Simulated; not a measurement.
# H4HfO4: molecular dynamics

Purpose: to follow the molecule's vibrations and see whether its bonds hold. The start is relaxed first. Runs: 250 steps of 0.5 fs under a Nosé-Hoover thermostat at 1000 K; 250 steps of 0.5 fs at constant energy, with velocities drawn for 1500 K.

Method: RKS B3LYP-D4/def2-SVP.

### Step 1. The structure to begin with

Bond lengths: Hf1–O2 2.070 Å, O2–H3 1.010 Å, Hf1–O4 2.070 Å, O4–H5 1.010 Å, Hf1–O6 2.069 Å, O6–H7 1.010 Å, Hf1–O8 2.069 Å, O8–H9 1.010 Å. Angles: Hf1–O2–H3 109.5°, O2–Hf1–O4 109.4°, O2–Hf1–O6 109.5°, O2–Hf1–O8 109.5°, O4–Hf1–O6 109.5°, O4–Hf1–O8 109.5°, O6–Hf1–O8 109.5°, Hf1–O4–H5 109.5°, Hf1–O6–H7 109.5°, Hf1–O8–H9 109.5°.

Coordinates:

```xyz
9

Hf    0.0000    0.0000    0.0000
O     0.0000    0.0000    2.0700
H    -0.9095   -0.2814    2.4071
O     1.9520    0.0000   -0.6893
H     2.2684   -0.9521   -0.8060
O    -0.9750    1.6891   -0.6893
H    -1.9328    1.4584   -0.9117
O    -0.9750   -1.6891   -0.6893
H    -1.4296   -2.1548    0.0831
```

### Step 2. Preparing the start

The input, input.yaml:

```yaml
crystal:
  periodic: [false, false, false]
  atoms:
    - { symbol: Hf, position_ang: [0.0, 0.0, 0.0] }
    - { symbol: O, position_ang: [0.0, 0.0, 2.07] }
    - { symbol: H, position_ang: [-0.9095, -0.2814, 2.4071] }
    - { symbol: O, position_ang: [1.952, 0.0, -0.6893] }
    - { symbol: H, position_ang: [2.2684, -0.9521, -0.806] }
    - { symbol: O, position_ang: [-0.975, 1.6891, -0.6893] }
    - { symbol: H, position_ang: [-1.9328, 1.4584, -0.9117] }
    - { symbol: O, position_ang: [-0.975, -1.6891, -0.6893] }
    - { symbol: H, position_ang: [-1.4296, -2.1548, 0.0831] }
basis:
  gaussian: { orbitals: def2-SVP }
hamiltonian:
  xc: b3lyp
  dispersion: d4
relax:
  f_tol: 0.02
  max_steps: 40
```

Started as:

```bash
> dft run input.yaml --threads 4 --pin off --max-ram 5120MiB --backend cpu --events-out ev --progress --plain --runs-dir out
```

Output (excerpt; [...] marks lines left out):

```text
Warning: RAYON_NUM_THREADS=4 ignored (pool sized by the plan → 4); use --threads N
[...]
Functional definition: B3LYP
[...]
1117 factors; integrals over basis functions are off by at most 3.1e-4 eV
[...]
mean field -9559.94210935 eV, -351.3213925573 hartree, gradient 1.3e-5 eV, S^2 0.000000; 0 other end points of the search recorded, 0 dependent functions left out
[...]
reference -9559.94244569 eV, -351.3214049174 hartree; 24, 24 occupied and 84, 84 virtual orbitals, 1117 factors
relax step   1: F+E_penalty+E_count = -9560.15947137 eV  Δ(F+E_penalty+E_count) = +0.000e0 eV  max|allowed force component| = 2.462e0 eV/Å  Δτ_max = 0.0000 Å  (28 SCF iters, accepted)
[...]
relax step   3: F+E_penalty+E_count = -9560.92213764 eV  Δ(F+E_penalty+E_count) = -1.874e-1 eV  max|allowed force component| = 2.517e0 eV/Å  Δτ_max = 0.1941 Å  (34 SCF iters, accepted)
[...]
relax step   5: F+E_penalty+E_count = -9561.29803648 eV  Δ(F+E_penalty+E_count) = -8.900e-2 eV  max|allowed force component| = 5.073e-1 eV/Å  Δτ_max = 0.2000 Å  (33 SCF iters, accepted)
[...]
relax step   7: F+E_penalty+E_count = -9561.40176250 eV  Δ(F+E_penalty+E_count) = -2.994e-2 eV  max|allowed force component| = 6.256e-2 eV/Å  Δτ_max = 0.2000 Å  (33 SCF iters, accepted)
[...]
relax step   8: F+E_penalty+E_count = -9561.40375454 eV  Δ(F+E_penalty+E_count) = -1.992e-3 eV  max|allowed force component| = 2.027e-1 eV/Å  Δτ_max = 0.0924 Å  (29 SCF iters, accepted)
[...]
relax step   9: F+E_penalty+E_count = -9561.40640300 eV  Δ(F+E_penalty+E_count) = -2.648e-3 eV  max|allowed force component| = 4.071e-3 eV/Å  Δτ_max = 0.0161 Å  (29 SCF iters, accepted)
1117 factors; integrals over basis functions are off by at most 6.9e-4 eV
[...]
mean field -9561.17304849 eV, -351.3666287363 hartree, gradient 2.7e-5 eV, S^2 0.000000; 1 other end points of the search recorded, 0 dependent functions left out
[...]
reference -9561.17337988 eV, -351.3666409146 hartree; 24, 24 occupied and 84, 84 virtual orbitals, 1117 factors
Total energy: -9561.40673439 eV, -351.3752165345 hartree
Atom 0 at    -0.220843    -0.213527     0.085612 Å, force    -0.000154    -0.000125     0.001425 eV/Å
Atom 1 at    -0.249567     0.024563     2.010789 Å, force    -0.000191     0.001314    -0.003501 eV/Å
Atom 2 at    -0.266765     0.151248     2.957926 Å, force     0.000750    -0.000958    -0.001522 eV/Å
Atom 3 at     1.617512    -0.285971    -0.530272 Å, force    -0.000609    -0.000168    -0.000224 eV/Å
Atom 4 at     2.522392    -0.329116    -0.834956 Å, force    -0.004071     0.001119     0.001569 eV/Å
Atom 5 at    -1.130822     1.274589    -0.763650 Å, force     0.000740    -0.000471    -0.000857 eV/Å
Atom 6 at    -1.581399     2.002487    -1.188665 Å, force     0.002408    -0.002427     0.002195 eV/Å
Atom 7 at    -1.122217    -1.868696    -0.373906 Å, force    -0.000026     0.000427     0.001844 eV/Å
Atom 8 at    -1.569792    -2.685477    -0.588278 Å, force     0.001152     0.001288    -0.000928 eV/Å
Dipole moment:    -0.003511    -0.001649     0.000968 e Å
```

It took 7.3 s on 4 threads of AMD EPYC 9B45 (Zen 5), shared host; peak memory 0.25 GiB.

Relaxation path:

| step | energy from step 1 (eV) | largest force component (eV/Å) |
| --- | --- | --- |
| 1 | 0.0000 | 2.4616 |
| 2 | -0.5753 | 2.9791 |
| 3 | -0.7627 | 2.5167 |
| 4 | -1.0496 | 0.8111 |
| 5 | -1.1386 | 0.5073 |
| 6 | -1.2124 | 0.1784 |
| 7 | -1.2423 | 0.0626 |
| 8 | -1.2443 | 0.2027 |
| 9 | -1.2469 | 0.0041 |

Step 1 is the start.

After: Bond lengths: Hf1–O2 1.940 Å, O2–H3 0.956 Å, Hf1–O4 1.940 Å, O4–H5 0.956 Å, Hf1–O6 1.940 Å, O6–H7 0.956 Å, Hf1–O8 1.940 Å, O8–H9 0.956 Å. Angles: Hf1–O2–H3 179.4°, O2–Hf1–O4 109.5°, O2–Hf1–O6 109.5°, O2–Hf1–O8 109.4°, O4–Hf1–O6 109.5°, O4–Hf1–O8 109.5°, O6–Hf1–O8 109.4°, Hf1–O4–H5 179.5°, Hf1–O6–H7 179.5°, Hf1–O8–H9 179.2°.

### Step 3. Run 1

250 steps of 0.5 fs under a Nosé-Hoover thermostat at 1000 K, from the relaxed start. H is given a mass of 2.014 u.

The input, input.yaml:

```yaml
crystal:
  periodic: [false, false, false]
  atoms:
    - { symbol: Hf, position_ang: [-0.220843, -0.213527, 0.085612] }
    - { symbol: O, position_ang: [-0.249567, 0.024563, 2.010789] }
    - { symbol: H, position_ang: [-0.266765, 0.151248, 2.957926] }
    - { symbol: O, position_ang: [1.617512, -0.285971, -0.530272] }
    - { symbol: H, position_ang: [2.522392, -0.329116, -0.834956] }
    - { symbol: O, position_ang: [-1.130822, 1.274589, -0.76365] }
    - { symbol: H, position_ang: [-1.581399, 2.002487, -1.188665] }
    - { symbol: O, position_ang: [-1.122217, -1.868696, -0.373906] }
    - { symbol: H, position_ang: [-1.569792, -2.685477, -0.588278] }
basis:
  gaussian: { orbitals: def2-SVP }
hamiltonian:
  xc: b3lyp
  dispersion: d4
md:
  timestep: 0.5
  n_steps: 250
  ensemble: nvt_nose_hoover
  temperature: 1000.0
  initial_velocities: maxwell_boltzmann
  seed: 591391
  masses: [{ species: H, mass: 2.014 }]
```

Started as:

```bash
> dft run input.yaml --threads 4 --pin off --max-ram 5120MiB --backend cpu --events-out ev --progress --plain --runs-dir out
```

Output (excerpt; [...] marks lines left out):

```text
Warning: RAYON_NUM_THREADS=4 ignored (pool sized by the plan → 4); use --threads N
[...]
[... 1 set-up line as earlier in the session ...]
[...]
1113 factors; integrals over basis functions are off by at most 3.0e-4 eV
[...]
mean field -9561.17311609 eV, -351.3666312203 hartree, gradient 5.0e-5 eV, S^2 0.000000; 0 other end points of the search recorded, 0 dependent functions left out
[...]
reference -9561.17344885 eV, -351.3666434492 hartree; 24, 24 occupied and 84, 84 virtual orbitals, 1113 factors
md step     0: t =     0.00 fs  T =  1000.0 K  F+E_penalty+E_count = -9561.40647061 eV  E_kin = 0.904820 eV  conserved = -9560.50165061 eV  (24 SCF iters)
[...]
md step    18: t =     9.00 fs  T =   609.5 K  F+E_penalty+E_count = -9561.05055930 eV  E_kin = 0.551444 eV  conserved = -9560.49972759 eV  (30 SCF iters, 3 dispersion substeps)
[...]
md step    36: t =    18.00 fs  T =   705.6 K  F+E_penalty+E_count = -9561.13591713 eV  E_kin = 0.638438 eV  conserved = -9560.50143403 eV  (31 SCF iters, 3 dispersion substeps)
[...]
md step    54: t =    27.00 fs  T =   545.7 K  F+E_penalty+E_count = -9560.98319444 eV  E_kin = 0.493791 eV  conserved = -9560.50034461 eV  (32 SCF iters, 3 dispersion substeps)
[...]
md step    70: t =    35.00 fs  T =   296.8 K  F+E_penalty+E_count = -9560.75279776 eV  E_kin = 0.268550 eV  conserved = -9560.50121229 eV  (32 SCF iters, 3 dispersion substeps)
md step    71: t =    35.50 fs  T =   269.9 K  F+E_penalty+E_count = -9560.72786468 eV  E_kin = 0.244252 eV  conserved = -9560.50091982 eV  (31 SCF iters, 3 dispersion substeps)
```

### Step 4. The output, continued: dynamics from the start

The log, continued (excerpt; [...] marks lines left out):

```text
md step    72: t =    36.00 fs  T =   238.0 K  F+E_penalty+E_count = -9560.69827594 eV  E_kin = 0.215329 eV  conserved = -9560.50056928 eV  (29 SCF iters, 3 dispersion substeps)
[...]
md step    95: t =    47.50 fs  T =   396.7 K  F+E_penalty+E_count = -9560.83170185 eV  E_kin = 0.358927 eV  conserved = -9560.50083899 eV  (31 SCF iters, 3 dispersion substeps)
[...]
md step   118: t =    59.00 fs  T =   322.4 K  F+E_penalty+E_count = -9560.74170409 eV  E_kin = 0.291754 eV  conserved = -9560.50077814 eV  (32 SCF iters, 3 dispersion substeps)
[...]
md step   141: t =    70.50 fs  T =   554.8 K  F+E_penalty+E_count = -9560.92584298 eV  E_kin = 0.501988 eV  conserved = -9560.50086384 eV  (32 SCF iters, 3 dispersion substeps)
[...]
md step   162: t =    81.00 fs  T =   650.5 K  F+E_penalty+E_count = -9560.96316080 eV  E_kin = 0.588586 eV  conserved = -9560.50138989 eV  (31 SCF iters, 3 dispersion substeps)
md step   163: t =    81.50 fs  T =   633.3 K  F+E_penalty+E_count = -9560.94483347 eV  E_kin = 0.573063 eV  conserved = -9560.50114807 eV  (31 SCF iters, 3 dispersion substeps)
```

### Step 5. More of the same log: dynamics from the start

The log, continued (excerpt; [...] marks lines left out):

```text
md step   164: t =    82.00 fs  T =   604.8 K  F+E_penalty+E_count = -9560.91614213 eV  E_kin = 0.547236 eV  conserved = -9560.50076329 eV  (30 SCF iters, 3 dispersion substeps)
[...]
md step   182: t =    91.00 fs  T =   556.5 K  F+E_penalty+E_count = -9560.83206420 eV  E_kin = 0.503568 eV  conserved = -9560.50017896 eV  (33 SCF iters, 3 dispersion substeps)
[...]
md step   200: t =   100.00 fs  T =   938.8 K  F+E_penalty+E_count = -9561.12126306 eV  E_kin = 0.849406 eV  conserved = -9560.50091041 eV  (29 SCF iters, 3 dispersion substeps)
[...]
md step   218: t =   109.00 fs  T =   946.2 K  F+E_penalty+E_count = -9561.05639977 eV  E_kin = 0.856138 eV  conserved = -9560.50048265 eV  (31 SCF iters, 3 dispersion substeps)
[...]
Total energy: -9560.96149157 eV, -351.3588541626 hartree
Atom 0 at    -0.205847    -0.201209     0.090541 Å, force     0.457346     0.642869    -0.210020 eV/Å
Atom 1 at    -0.384080    -0.000270     2.068220 Å, force     0.542721     0.017753    -0.700776 eV/Å
Atom 2 at     0.046134     0.380900     2.845001 Å, force    -0.188097    -0.157001    -0.196012 eV/Å
Atom 3 at     1.740144    -0.333956    -0.626460 Å, force    -1.619716    -0.355833     0.699846 eV/Å
Atom 4 at     2.162866    -1.192231    -0.819647 Å, force    -0.120879     0.553179     0.048623 eV/Å
Atom 5 at    -1.287592     1.236806    -0.709176 Å, force     2.266495    -3.265172     1.951117 eV/Å
Atom 6 at    -1.654491     1.944531    -1.133770 Å, force    -1.480656     2.780059    -1.671616 eV/Å
Atom 7 at    -1.117582    -1.810740    -0.425115 Å, force    -0.005262    -0.820679    -0.142153 eV/Å
Atom 8 at    -1.476139    -2.667532    -0.700414 Å, force     0.148047     0.604825     0.220989 eV/Å
Dipole moment:     0.013329    -0.201735    -0.037231 e Å
```

It took 3 min on 4 threads of AMD EPYC 9B45 (Zen 5), shared host; peak memory 0.25 GiB.

### Step 6. The trajectory

One step in 10; energies are changes from step 0:

| time (fs) | T (K) | potential energy change (meV/atom) | conserved energy change (meV/atom) |
| --- | --- | --- | --- |
| 0.0 | 1000 | 0.0 | 0.00 |
| 5.0 | 842 | 15.9 | 0.07 |
| 10.0 | 616 | 38.8 | 0.12 |
| 15.0 | 568 | 43.9 | 0.18 |
| 20.0 | 657 | 35.2 | 0.18 |
| 25.0 | 618 | 39.6 | 0.14 |
| 30.0 | 468 | 55.0 | 0.05 |
| 35.0 | 297 | 72.6 | 0.05 |
| 40.0 | 234 | 79.3 | 0.08 |
| 45.0 | 316 | 71.5 | 0.10 |
| 50.0 | 394 | 64.6 | 0.16 |
| 55.0 | 366 | 68.7 | 0.20 |
| 60.0 | 254 | 81.0 | 0.18 |
| 65.0 | 328 | 74.4 | 0.07 |
| 70.0 | 554 | 53.2 | 0.05 |
| 75.0 | 685 | 42.5 | 0.05 |
| 80.0 | 641 | 49.7 | 0.07 |
| 85.0 | 505 | 66.1 | 0.18 |
| 90.0 | 500 | 69.1 | 0.25 |
| 95.0 | 666 | 55.4 | 0.21 |
| 100.0 | 939 | 31.7 | 0.08 |
| 105.0 | 1051 | 24.9 | 0.07 |
| 110.0 | 958 | 38.4 | 0.06 |
| 115.0 | 897 | 48.1 | 0.05 |
| 120.0 | 936 | 47.8 | 0.17 |
| 125.0 | 956 | 49.5 | 0.24 |

time (fs), T (K) and a bar:
```
      0.0       1000 ############################
      5.5        838 #######################
     11.0        638 ################
     16.5        655 #################
     21.5        699 ##################
     27.0        546 #############
     32.5        305 #####
     38.0        163 
     43.5        227 ##
     49.0        374 #######
     54.5        390 ########
     60.0        254 ###
     65.0        328 ######
     70.5        555 #############
     76.0        696 ##################
     81.5        633 ################
     87.0        569 ##############
     92.5        665 #################
     98.0        874 ########################
    103.5       1057 ##############################
    108.5        934 ##########################
    114.0        832 ######################
    119.5        902 #########################
    125.0        956 ###########################
```

### Step 7. Positions and forces

Positions (Å) and forces (eV/Å):

```xyz
9
time_fs=15.5 T=592 dE=0.3729
Hf   -0.257   -0.237    0.078    3.211    2.155   -1.285
O    -0.172    0.042    1.939   -0.228    0.047    1.251
H    -0.007    0.133    2.869    0.027    0.072    0.416
O     1.649   -0.169   -0.525   -0.680   -0.311    0.293
H     2.599   -0.025   -0.442   -0.426   -0.074   -0.015
O    -0.941    1.359   -0.778   -2.029    2.009   -0.501
H    -1.549    2.142   -0.948    1.379   -1.760    0.336
O    -1.069   -1.879   -0.321   -0.808   -1.311   -0.422
H    -1.568   -2.674   -0.244   -0.446   -0.828   -0.073
9
time_fs=31.0 T=379 dE=0.5771
Hf   -0.260   -0.238    0.058   -0.577   -0.414    0.973
O    -0.121    0.064    2.017   -0.116   -0.217   -0.909
H     0.226    0.158    2.915   -0.234   -0.032   -0.504
O     1.588   -0.097   -0.484    0.387   -0.446    0.006
H     2.392    0.228   -0.066    0.009   -0.034   -0.163
O    -0.841    1.463   -0.795    1.192   -2.759    0.361
H    -1.415    2.181   -0.748   -1.523    1.910    0.041
O    -1.137   -2.076   -0.308    0.210    0.951    0.579
H    -1.635   -2.875   -0.022    0.652    1.041   -0.385
9
time_fs=47.0 T=403 dE=0.5675
Hf   -0.267   -0.244    0.048   -0.857   -0.749    0.625
O    -0.102    0.055    1.962   -0.274   -0.100   -0.508
H     0.342    0.192    2.796   -0.002    0.045    0.213
O     1.585   -0.086   -0.439    0.963   -0.487   -0.133
H     2.155    0.447    0.127    0.245    0.041   -0.216
O    -0.791    1.469   -0.758   -1.102    0.555    0.274
H    -1.325    2.276   -0.625    0.457   -0.707   -0.228
O    -1.129   -2.068   -0.258    0.786    1.825   -0.129
H    -1.545   -2.853    0.077   -0.216   -0.422    0.104
9
time_fs=62.5 T=258 dE=0.7285
Hf   -0.280   -0.254    0.044    3.336    2.798   -0.934
O    -0.108    0.038    1.885   -0.158    0.186    1.746
H     0.342    0.243    2.700    0.005    0.037    0.285
O     1.701   -0.141   -0.401   -0.834   -0.201    0.259
H     2.113    0.639    0.011   -0.001   -0.290   -0.326
O    -0.836    1.449   -0.696   -1.565    2.327   -0.144
H    -1.232    2.366   -0.640    0.761   -1.860   -0.226
O    -1.070   -1.920   -0.203   -1.258   -2.408   -0.631
H    -1.413   -2.766    0.050   -0.288   -0.589   -0.031
9
time_fs=78.0 T=605 dE=0.4717
Hf   -0.260   -0.237    0.033    0.538   -0.020    1.589
O    -0.138    0.039    1.986   -0.189   -0.054   -0.717
H     0.304    0.314    2.800   -0.166   -0.133   -0.414
O     1.713   -0.237   -0.340   -0.897    0.321   -0.274
H     2.156    0.627   -0.399    0.037   -0.385   -0.014
O    -0.981    1.471   -0.651    0.889   -3.856    0.478
H    -1.154    2.354   -0.784   -0.706    2.986   -0.465
O    -1.140   -2.015   -0.208    0.167   -0.002   -0.044
H    -1.431   -2.944   -0.097    0.327    1.143   -0.138
9
time_fs=94.0 T=671 dE=0.4877
Hf   -0.231   -0.217    0.040   -2.850   -1.935    1.867
O    -0.216    0.025    1.994   -0.215   -0.175   -0.972
H     0.231    0.346    2.773    0.162    0.089    0.214
O     1.630   -0.302   -0.324    1.442    0.348   -0.986
H     2.264    0.177   -0.870    0.159   -0.201    0.170
O    -1.113    1.401   -0.615    0.218    1.465   -0.980
H    -1.198    2.332   -0.957    0.047   -1.734    0.671
O    -1.175   -2.033   -0.243    1.247    2.982    0.056
H    -1.428   -2.937   -0.300   -0.209   -0.840   -0.039
9
time_fs=109.5 T=956 dE=0.3444
Hf   -0.227   -0.217    0.068    2.093    1.528   -1.111
O    -0.308    0.004    1.935    0.190    0.233    2.084
H     0.157    0.354    2.695   -0.078   -0.010    0.170
O     1.698   -0.314   -0.444   -0.226   -0.113   -0.455
H     2.395   -0.587   -1.066   -0.486    0.223    0.526
O    -1.200    1.299   -0.629   -0.401    1.796   -1.180
H    -1.375    2.167   -1.063    0.169   -1.303    0.662
O    -1.097   -1.820   -0.292   -1.159   -2.478   -0.750
H    -1.358   -2.722   -0.485   -0.102    0.123    0.054
9
time_fs=125.0 T=956 dE=0.4453
Hf   -0.206   -0.201    0.090    0.457    0.643   -0.210
O    -0.384    0.000    2.068    0.543    0.018   -0.701
H     0.046    0.381    2.845   -0.188   -0.157   -0.196
O     1.740   -0.334   -0.626   -1.620   -0.356    0.700
H     2.163   -1.192   -0.820   -0.121    0.553    0.049
O    -1.288    1.237   -0.709    2.267   -3.265    1.951
H    -1.655    1.944   -1.134   -1.481    2.780   -1.672
O    -1.118   -1.811   -0.425   -0.005   -0.821   -0.142
H    -1.476   -2.667   -0.700    0.148    0.605    0.221
```

Reading of run 1. Against a set 1000 K the second half averages 723 K, going from 258 to 956 K over that half. In 125 fs the run doesn't reach equilibrium. The conserved energy strays from its start by at most 0.28 meV/atom, 0.5 % of the mean kinetic energy, which is good for a step of 0.5 fs. No bond forms or breaks.

### Step 8. Run 2

250 steps of 0.5 fs at constant energy, with velocities drawn for 1500 K, starting from the last frame of an earlier run, with new velocities.

The input, input.yaml:

```yaml
crystal:
  periodic: [false, false, false]
  atoms:
    - { symbol: Hf, position_ang: [-0.205847, -0.201209, 0.090541] }
    - { symbol: O, position_ang: [-0.38408, -0.00027, 2.06822] }
    - { symbol: H, position_ang: [0.046134, 0.3809, 2.845001] }
    - { symbol: O, position_ang: [1.740144, -0.333956, -0.62646] }
    - { symbol: H, position_ang: [2.162866, -1.192231, -0.819647] }
    - { symbol: O, position_ang: [-1.287592, 1.236806, -0.709176] }
    - { symbol: H, position_ang: [-1.654491, 1.944531, -1.13377] }
    - { symbol: O, position_ang: [-1.117582, -1.81074, -0.425115] }
    - { symbol: H, position_ang: [-1.476139, -2.667532, -0.700414] }
basis:
  gaussian: { orbitals: def2-SVP }
hamiltonian:
  xc: b3lyp
  dispersion: d4
md:
  timestep: 0.5
  n_steps: 250
  ensemble: nve
  temperature: 1500.0
  initial_velocities: maxwell_boltzmann
  seed: 589210
```

Started as:

```bash
> dft run input.yaml --threads 4 --pin off --max-ram 5120MiB --backend cpu --events-out ev --progress --plain --runs-dir out
```

Output (excerpt; [...] marks lines left out):

```text
Warning: RAYON_NUM_THREADS=4 ignored (pool sized by the plan → 4); use --threads N
[...]
[... 1 set-up line as earlier in the session ...]
[...]
1111 factors; integrals over basis functions are off by at most 3.1e-4 eV
[...]
mean field -9560.73475190 eV, -351.3505216335 hartree, gradient 1.4e-5 eV, S^2 0.000000; 0 other end points of the search recorded, 0 dependent functions left out
[...]
reference -9560.73508821 eV, -351.3505339928 hartree; 24, 24 occupied and 84, 84 virtual orbitals, 1111 factors
md step     0: t =     0.00 fs  T =  1500.0 K  F+E_penalty+E_count = -9560.96117107 eV  E_kin = 1.357230 eV  conserved = -9559.60394108 eV  (28 SCF iters)
[...]
md step    18: t =     9.00 fs  T =  1469.6 K  F+E_penalty+E_count = -9560.93416791 eV  E_kin = 1.329691 eV  conserved = -9559.60447699 eV  (29 SCF iters, 3 dispersion substeps)
[...]
md step    36: t =    18.00 fs  T =  1177.8 K  F+E_penalty+E_count = -9560.66900175 eV  E_kin = 1.065733 eV  conserved = -9559.60326875 eV  (31 SCF iters, 3 dispersion substeps)
[...]
md step    54: t =    27.00 fs  T =  1174.1 K  F+E_penalty+E_count = -9560.66252806 eV  E_kin = 1.062353 eV  conserved = -9559.60017496 eV  (31 SCF iters, 3 dispersion substeps)
[...]
md step    70: t =    35.00 fs  T =  1067.6 K  F+E_penalty+E_count = -9560.56257405 eV  E_kin = 0.966001 eV  conserved = -9559.59657298 eV  (32 SCF iters, 3 dispersion substeps)
md step    71: t =    35.50 fs  T =  1070.6 K  F+E_penalty+E_count = -9560.56550432 eV  E_kin = 0.968726 eV  conserved = -9559.59677868 eV  (31 SCF iters, 3 dispersion substeps)
```

### Step 9. The log goes on: dynamics from the last frame of an earlier run

The log, continued (excerpt; [...] marks lines left out):

```text
md step    72: t =    36.00 fs  T =  1114.5 K  F+E_penalty+E_count = -9560.60702519 eV  E_kin = 1.008446 eV  conserved = -9559.59857960 eV  (32 SCF iters, 3 dispersion substeps)
[...]
md step    95: t =    47.50 fs  T =   906.1 K  F+E_penalty+E_count = -9560.41424823 eV  E_kin = 0.819845 eV  conserved = -9559.59440349 eV  (32 SCF iters, 3 dispersion substeps)
[...]
md step   118: t =    59.00 fs  T =   979.3 K  F+E_penalty+E_count = -9560.48757044 eV  E_kin = 0.886082 eV  conserved = -9559.60148880 eV  (31 SCF iters, 3 dispersion substeps)
[...]
md step   141: t =    70.50 fs  T =   921.5 K  F+E_penalty+E_count = -9560.42911719 eV  E_kin = 0.833829 eV  conserved = -9559.59528839 eV  (30 SCF iters, 3 dispersion substeps)
[...]
md step   162: t =    81.00 fs  T =  1341.3 K  F+E_penalty+E_count = -9560.81447734 eV  E_kin = 1.213664 eV  conserved = -9559.60081341 eV  (32 SCF iters, 3 dispersion substeps)
md step   163: t =    81.50 fs  T =  1319.1 K  F+E_penalty+E_count = -9560.79428944 eV  E_kin = 1.193522 eV  conserved = -9559.60076705 eV  (31 SCF iters, 3 dispersion substeps)
```

[end of part 1 of 2]
